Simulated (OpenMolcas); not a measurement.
# SeO2 (selenium dioxide): a chain of runs

Wanted: a single-point energy (singlet SeO2, HF/ANO-R0), then a single-point energy (singlet SeO2, CASSCF(2,2)/ANO-R1), then the energy (singlet SeO2, CASPT2(2,2)/ANO-R1), then the energy (doublet [SeO2]+, CASPT2(1,2)/ANO-R1) of O2Se. 

The calculation is run with OpenMolcas 26.06.

### 1 The system as given

The species is SeO2 (3 atoms), meant as a singlet with charge 0. SMILES: `O=[Se]=O`. The shape comes from GFN2-xTB, which is rough for such elements, and wasn't checked as a minimum.

Bond lengths: O1–Se2 1.567 Å, Se2–O3 1.568 Å. Angles: O1–Se2–O3 109.3°.

### 2 A single-point energy at HF/ANO-R0 (sfX2C) (run 1)

File step1.inp:

```
&gateway
 coord
 3
 angstrom
 O        0.451050      -1.230020       0.101400
 Se      -0.535420      -0.070350      -0.271180
 O        0.084370       1.300380       0.169780
 basis
 ANO-R0
 group
 NoSym

&seward

&scf
 prorbitals
 0
```

Run with:

```console
$ export MOLCAS_MEM=1860
$ pymolcas step1.inp > step1.log
```

Log:

```text
--- Start Module: gateway ---
[...]
--- Stop Module: gateway /rc=_RC_ALL_IS_WELL_ ---
--- Start Module: seward ---
[...]
      Basis functions           28
--- Stop Module: seward /rc=_RC_ALL_IS_WELL_ ---
[...]
--- Start Module: scf ---
[...]
       Convergence after  12 Iterations
[...]
::    Total SCF energy                              -2577.4006512804
[...]
      Total spin, S                                     0.0000000000
[...]
      Total electronic charge=   50.000000
      Total            charge=   -0.000000
[...]
      Dipole Moment (debye):
      Origin of the operator (angstrom)=   -0.3058   -0.0402   -0.1549
                   X= -1.5793E+00               Y= -2.0782E-01               Z= -7.9992E-01           Total=  1.7825E+00
      Quadrupole Moment (debye*angstrom):
[...]
--- Stop Module: scf /rc=_RC_ALL_IS_WELL_ ---
[...]
```

It took 2.5 s on 1 thread of Arm Neoverse V2, shared host; peak memory 0.41 GiB.

### 3 A single-point energy at CASSCF(2,2)/ANO-R1 (sfX2C) (run 2)

File step2.inp:

```
>>> EXPORT MOLCAS_PRINT=2

&GATEWAY
  Coord
  3
  angstrom
  O        0.451050      -1.230020       0.101400
  Se      -0.535420      -0.070350      -0.271180
  O        0.084370       1.300380       0.169780
  Basis = ANO-R0
  Group = NoSym

&SEWARD

&RASSCF
  FileOrb = $CurrDir/step1.ScfOrb
  Spin = 1
  Nactel = 2 0 0
  Inactive = 24
  Ras2 = 2
  OrbListing = Nothing
>>> COPY $Project.RunFile RUNFIL1
>>> COPY $Project.RasOrb INPORB

&GATEWAY
  Coord
  3
  angstrom
  O        0.451050      -1.230020       0.101400
  Se      -0.535420      -0.070350      -0.271180
  O        0.084370       1.300380       0.169780
  Basis = ANO-R1
  Group = NoSym

&SEWARD
>>> COPY $Project.RunFile RUNFIL2

&EXPBAS

&RASSCF
  FileOrb = $Project.ExpOrb
  Spin = 1
  Nactel = 2 0 0
  Inactive = 24
  Ras2 = 2
  OrbListing = Nothing
  OrbAppear = Compact
```

Run with:

```console
$ export MOLCAS_MEM=1860
$ pymolcas step2.inp > step2.log
```

Log:

```text
--- Start Module: gateway ---
[...]
--- Stop Module: gateway /rc=_RC_ALL_IS_WELL_ ---
[...]
      Basis functions           28
[...]
      Number of active orbitals                  2
[...]
      Spin quantum number                      0.0
[...]
      Active orbitals                            2
[...]
      Number of CSFs                             3
[...]
      Number of root(s) required                 1
[...]
      Convergence after 13 iterations
[...]
      printout of CI-coefficients larger than  0.05 for root  1
      energy=   -2577.537915
      conf/sym  11     Coeff  Weight
             1  20  -0.85255 0.72684
             3  02   0.52264 0.27316
      Natural orbitals and occupation numbers for root  1
      sym 1:   1.453689   0.546311
      ************************************************************************************************************************
      *                                                    Final results                                                     *
[...]
::    RASSCF root number  1 Total energy:  -2577.53791455
[...]
      Basis functions           67
[...]
--- Start Module: expbas ---
[...]
--- Stop Module: expbas /rc=_RC_ALL_IS_WELL_ ---
--- Start Module: rasscf ---
[...]
      Convergence after 13 iterations
[...]
      Natural orbitals and occupation numbers for root  1
      sym 1:   1.840382   0.159618
      ************************************************************************************************************************
      *                                                    Final results                                                     *
[...]
::    RASSCF root number  1 Total energy:  -2577.93791122
[...]
      Total electronic charge=   50.000000
      Total            charge=   -0.000000
[...]
      Dipole Moment (debye):
      Origin of the operator (angstrom)=   -0.3058   -0.0402   -0.1549
                   X= -2.7432E+00               Y= -3.5979E-01               Z= -1.3893E+00           Total=  3.0959E+00
      Quadrupole Moment (debye*angstrom):
[...]
--- Stop Module: rasscf /rc=_RC_ALL_IS_WELL_ ---
[...]
```

Wall time 10 s (1 thread of Arm Neoverse V2, shared host); peak memory 0.45 GiB.

Run 3 isn't shown in full; the table further down has it.

### 4 The doublet cation: a single-point energy at CASPT2(1,2)/ANO-R1 (sfX2C, ipea shift 0.25 Eh, pt2 variant SS) (run 4)

File step4.inp:

```
&gateway
 coord
 3
 angstrom
 O        0.451050      -1.230020       0.101400
 Se      -0.535420      -0.070350      -0.271180
 O        0.084370       1.300380       0.169780
 basis
 ANO-R1
 group
 NoSym

&seward

&rasscf
 fileorb
 $CurrDir/step2.RasOrb
 spin
 2
 nactel
 1 0 0
 inactive
 24
 ras2
 2
 orblisting
 Nothing
 orbappear
 Compact

&caspt2
 imaginary
 0.2
```

Run with:

```console
$ export MOLCAS_MEM=1860
$ pymolcas step4.inp > step4.log
```

Log:

```text
--- Start Module: gateway ---
[...]
--- Stop Module: gateway /rc=_RC_ALL_IS_WELL_ ---
[...]
      Basis functions           67
[...]
--- Start Module: rasscf ---
[...]
      Number of active orbitals                  2
[...]
      Spin quantum number                      0.5
[...]
      Active orbitals                            2
[...]
      Number of CSFs                             2
[...]
      Number of root(s) required                 1
[...]
 ###    WARNING: Problems in orbital optimization.                           ###
 ###############################################################################
  Warning: In symmetry  1, orbital p=  26 has diagonal density matrix element D(p,p) close to zero. D(p,p)=  7.176704E-07
[...]
      Convergence after 38 iterations
[...]
      printout of CI-coefficients larger than  0.05 for root  1
      energy=   -2577.498083
      conf/sym  11     Coeff  Weight
             1  u0   1.00000 1.00000
      Natural orbitals and occupation numbers for root  1
      sym 1:   1.000000   0.000000
      ************************************************************************************************************************
      *                                                    Final results                                                     *
[...]
::    RASSCF root number  1 Total energy:  -2577.49808253
[...]
      Total electronic charge=   49.000000
      Total            charge=    1.000000
[...]
      Dipole Moment (debye):
      Origin of the operator (angstrom)=   -0.3058   -0.0402   -0.1549
                   X= -1.8319E+00               Y=  5.9303E-01               Z= -8.4569E-01           Total=  2.1031E+00
      Center of Charge (angstrom)
[...]
--- Stop Module: rasscf /rc=_RC_ALL_IS_WELL_ ---
[...]
--- Start Module: caspt2 ---
[...]
      E2 (Variational):          -0.4667920771
      Total energy:           -2577.9648746095
[...]
      Reference weight:           0.85245
[...]
::    CASPT2 Root  1     Total energy:  -2577.96487461
[...]
--- Stop Module: caspt2 /rc=_RC_ALL_IS_WELL_ ---
[...]
```

It took 11 s on 1 thread of Arm Neoverse V2, shared host; peak memory 0.45 GiB.

### 5 Overview of the runs

```tsv
run	level	active rule	inactive	partner	energy (Eh)	dipole moment (D) of the reference	wall time
1	HF/ANO-R0 (sfX2C)	–	–	base	-2577.400651	1.78	2.5 s
2	CASSCF(2,2)/ANO-R1 (sfX2C)	frontier window	24	base	-2577.937911	3.10	10 s
3	CASPT2(2,2)/ANO-R1 (sfX2C, ipea shift 0.25 Eh, pt2 variant SS)	frontier window	24	base	-2578.415393	3.10	7.2 s
4	CASPT2(1,2)/ANO-R1 (sfX2C, ipea shift 0.25 Eh, pt2 variant SS)	frontier window	24	cation	–	–	11 s
```

### 6 Outcome

| quantity | value |
| --- | --- |
| run 3, CASPT2(2,2)/ANO-R1: total energy | -2578.41539 Eh |
| run 3, CASPT2(2,2)/ANO-R1: dipole moment (CASSCF density) | 3.10 D |

**Reading.** In run 1 the basis is minimal, so the values are rough. All runs together took 31 s, the longest 11 s. 1 of the 4 runs ended normally but are set aside, since settings or state are in doubt.
